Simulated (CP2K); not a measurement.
**C3H4OSi (SMILES O=CC#C[SiH3]): AM1**

What is the energy difference between two shapes of C3H4OSi at AM1? The job is set up through an ASE script.

The calculation is run with CP2K 2026.2.

2 further runs of the same task are left out: 2 set aside as unsound or not needed.

### 1 The molecule

C3H4OSi: 9 atoms, total charge 0, spin state singlet. As SMILES, `O=CC#C[SiH3]`. The shape is that of a GFN2-xTB optimisation.

Bond lengths: O1–C2 1.203 Å, C2–C3 1.428 Å, C3–C4 1.210 Å, C4–Si5 1.855 Å, C2–H6 1.110 Å, Si5–H7 1.462 Å, Si5–H8 1.464 Å, Si5–H9 1.463 Å. Some angles: O1–C2–C3 125.8°, C2–C3–C4 179.6°, C3–C4–Si5 179.7°, O1–C2–H6 121.8°, C3–C2–H6 112.4°, C4–Si5–H7 107.5°, C4–Si5–H8 107.2°, C4–Si5–H9 106.6°, H7–Si5–H8 111.6°, H7–Si5–H9 112.0°.

### 2 Energy and gradient at AM1

cp2k_ase.py reads:

```python
import numpy as np
from ase import Atoms
from ase.calculators.cp2k import CP2K

atoms = Atoms(['O', 'C', 'C', 'C', 'Si', 'H', 'H', 'H', 'H'],
              positions=[(3.294500, 0.383470, 0.040330),
                         (2.280410, 0.847760, -0.409510),
                         (0.960580, 0.359370, -0.169700),
                         (-0.157070, -0.060270, 0.028790),
                         (-1.867720, -0.706860, 0.342360),
                         (2.288030, 1.733740, -1.078320),
                         (-1.752600, -2.136820, 0.624020),
                         (-2.653960, -0.456330, -0.866360),
                         (-2.392170, 0.035930, 1.488380)])
atoms.set_cell([17.9, 15.9, 14.6])
atoms.center()
template = """
&FORCE_EVAL
  METHOD QUICKSTEP
  &DFT
    CHARGE 0
    MULTIPLICITY 1
    &QS
      METHOD AM1
      EPS_DEFAULT 1.0E-10
      &SE
        &COULOMB
          CUTOFF [angstrom] 50
          RC_RANGE [angstrom] 0
        &END COULOMB
        &EXCHANGE
          CUTOFF [angstrom] 50
          RC_RANGE [angstrom] 0
        &END EXCHANGE
      &END SE
    &END QS
    &POISSON
      PERIODIC NONE
      POISSON_SOLVER ANALYTIC
    &END POISSON
    &SCF
      SCF_GUESS ATOMIC
      EPS_SCF 1.0E-06
      MAX_SCF 100
      ADDED_MOS 4
      &DIAGONALIZATION
        ALGORITHM STANDARD
      &END DIAGONALIZATION
      &MIXING
        METHOD DIRECT_P_MIXING
        ALPHA 0.4
      &END MIXING
    &END SCF
    &PRINT
      &MOMENTS
        PERIODIC F
        REFERENCE COM
        MAX_MOMENT 1
      &END MOMENTS
      &MO ON
        ENERGIES T
        OCCUPATION_NUMBERS T
        NDIGITS 6
        &EACH
          QS_SCF 0
        &END EACH
        ADD_LAST NUMERIC
      &END MO
      &HIRSHFELD OFF
      &END HIRSHFELD
    &END PRINT
  &END DFT
  &SUBSYS
  &END SUBSYS
&END FORCE_EVAL
"""
calculator = CP2K(command="cp2k.psmp -s", label="qs", inp=template, basis_set=None, basis_set_file=None, potential_file=None, pseudo_potential=None, xc=None, cutoff=None, max_scf=None, charge=None, uks=False,
            force_eval_method=None, print_level="LOW", poisson_solver=None, stress_tensor=False)
atoms.calc = calculator
print("E / eV:", round(atoms.get_potential_energy(), 6))
forces = atoms.get_forces()
print(np.array2string(forces, precision=5, suppress_small=True))
print("largest force / (eV/A): %.4f" % np.linalg.norm(forces, axis=1).max())
```

Run with:

```bash
$ OMP_NUM_THREADS=1 python cp2k_ase.py
```

The log of the run:

```text
E / eV: -841.168061
[[ 2.69609 -1.37273  1.30041]
 [-2.62673  1.25258 -1.18839]
 [-0.93021 -0.56588  0.30235]
 [-1.20833 -0.42491  0.19906]
 [ 2.24191  0.88947 -0.43061]
 [-0.00655  0.30424 -0.23158]
 [-0.09267  0.07629 -0.00268]
 [-0.01785 -0.05706  0.12418]
 [-0.05566 -0.102   -0.07274]]
largest force / (eV/A): 3.2931
```

qs.out:

```text
CP2K| version string:                                       CP2K version 2026.2
 CP2K| Input file name                                                    qs.inp

[... 19 lines left out ...]
 *** WARNING in qs_kind_types.F:2264 :: Information provided in the input ***
[... 5 lines left out ...]
 *** WARNING in qs_kind_types.F:2264 :: Information provided in the input ***
[... 75 lines left out ...]
  *** SCF run converged in    17 steps ***
[... 9 lines left out ...]
  Heat of formation [kcal/mol]:                                11.94876546407128
[... 14 lines left out ...]
 SE_DIPOLE| Moment [a.u.]           1.08985187      -0.20844939       0.26777464
[... 1 line left out ...]
 SE_DIPOLE| Derivative [a.u.]       0.00000000       0.00000000       0.00000000
[... 27 lines left out ...]
 -------------------------------------------------------------------------------
```

Wall time 0.66 s (1 thread of Arm Neoverse V2, shared host).

### 3 The distorted shape

cp2k_ase.py reads:

```python
import numpy as np
from ase import Atoms
from ase.calculators.cp2k import CP2K

atoms = Atoms(['O', 'C', 'C', 'C', 'Si', 'H', 'H', 'H', 'H'],
              positions=[(3.288270, 0.360797, 0.031185),
                         (2.274613, 0.874804, -0.426466),
                         (1.004755, 0.355088, -0.181131),
                         (-0.146056, -0.035858, 0.024785),
                         (-1.875630, -0.698506, 0.364533),
                         (2.279342, 1.742025, -1.070932),
                         (-1.764051, -2.117565, 0.635652),
                         (-2.676462, -0.463197, -0.854196),
                         (-2.342532, 0.088414, 1.509850)])
atoms.set_cell([18.0, 15.9, 14.6])
atoms.center()
inp = """
&FORCE_EVAL
    METHOD QS
    &DFT
        &QS
            METHOD AM1
            EPS_DEFAULT 1.0E-10
            &SE
                &COULOMB
                    CUTOFF [angstrom] 50
                    RC_RANGE [angstrom] 0
                &END COULOMB
                &EXCHANGE
                    CUTOFF [angstrom] 50
                    RC_RANGE [angstrom] 0
                &END EXCHANGE
            &END SE
        &END QS
        &POISSON
            PERIODIC NONE
            POISSON_SOLVER ANALYTIC
        &END POISSON
        &SCF
            SCF_GUESS ATOMIC
            EPS_SCF 1.0E-06
            MAX_SCF 100
            ADDED_MOS 4
            &DIAGONALIZATION
                ALGORITHM STANDARD
            &END DIAGONALIZATION
            &MIXING
                METHOD DIRECT_P_MIXING
                ALPHA 0.4
            &END MIXING
        &END SCF
        &PRINT
            &MOMENTS
                PERIODIC F
                REFERENCE COM
                MAX_MOMENT 1
            &END MOMENTS
            &MO ON
                ENERGIES T
                OCCUPATION_NUMBERS T
                NDIGITS 6
                &EACH
                    QS_SCF 0
                &END EACH
                ADD_LAST NUMERIC
            &END MO
            &HIRSHFELD OFF
            &END HIRSHFELD
        &END PRINT
    &END DFT
    &SUBSYS
    &END SUBSYS
&END FORCE_EVAL
"""
cp2k = CP2K(command="cp2k.psmp -s", label="job", inp=inp, basis_set=None, basis_set_file=None, potential_file=None, pseudo_potential=None, xc=None, cutoff=None, max_scf=None, charge=None, uks=False,
            force_eval_method=None, print_level="LOW", poisson_solver=None, stress_tensor=False)
atoms.calc = cp2k
print("E / eV:", round(atoms.get_potential_energy(), 6))
forces = atoms.get_forces()
print(np.array2string(forces, precision=5, suppress_small=True))
print("largest force / (eV/A): %.4f" % np.linalg.norm(forces, axis=1).max())
```

Run with:

```bash
$ OMP_NUM_THREADS=1 python cp2k_ase.py
```

The log of the run:

```text
E / eV: -841.022148
[[ 1.3063  -0.22588  0.35577]
 [ 0.54287 -0.33192  0.05822]
 [-5.02549 -1.40945  0.81193]
 [ 0.72032 -0.0589  -0.1139 ]
 [ 2.33682  1.30317 -0.72256]
 [ 0.17371  1.07376 -0.69977]
 [-0.05844 -0.11757  0.08784]
 [ 0.11296 -0.0491   0.34146]
 [-0.10905 -0.18412 -0.119  ]]
largest force / (eV/A): 5.2822
```

job.out:

```text
CP2K| version string:                                       CP2K version 2026.2
 CP2K| Input file name                                                   job.inp

[... 19 lines left out ...]
 *** WARNING in qs_kind_types.F:2264 :: Information provided in the input ***
[... 5 lines left out ...]
 *** WARNING in qs_kind_types.F:2264 :: Information provided in the input ***
[... 75 lines left out ...]
  *** SCF run converged in    17 steps ***
[... 9 lines left out ...]
  Heat of formation [kcal/mol]:                                15.31359094917513
[... 14 lines left out ...]
 SE_DIPOLE| Moment [a.u.]           1.23599938      -0.22442429       0.25787429
[... 1 line left out ...]
 SE_DIPOLE| Derivative [a.u.]       0.00000000       0.00000000       0.00000000
[... 27 lines left out ...]
 -------------------------------------------------------------------------------
```

Run time: 0.66 s. Hardware: 1 thread of Arm Neoverse V2, shared host.

### 4 Summary of results

Level: AM1.

| quantity | value |
| --- | --- |
| first shape: total energy | -30.91236 Eh |
| first shape: dipole moment | 2.90 D |
| first shape: HOMO energy | -11.00 eV |
| first shape: LUMO energy | -0.04 eV |
| first shape: HOMO–LUMO gap | 10.96 eV |
| first shape: heat of formation | 11.9 kcal/mol |
| distorted shape: total energy | -30.90700 Eh |
| distorted shape: dipole moment | 3.26 D |
| distorted shape: HOMO energy | -11.01 eV |
| distorted shape: LUMO energy | -0.17 eV |
| distorted shape: HOMO–LUMO gap | 10.85 eV |
| distorted shape: heat of formation | 15.3 kcal/mol |
| energy change with the atoms displaced | 0.146 eV |

**Reading.** With the atoms displaced the energy rises by 0.15 eV (14.1 kJ/mol). The first shape isn't relaxed at this level, so the change isn't measured from a minimum.
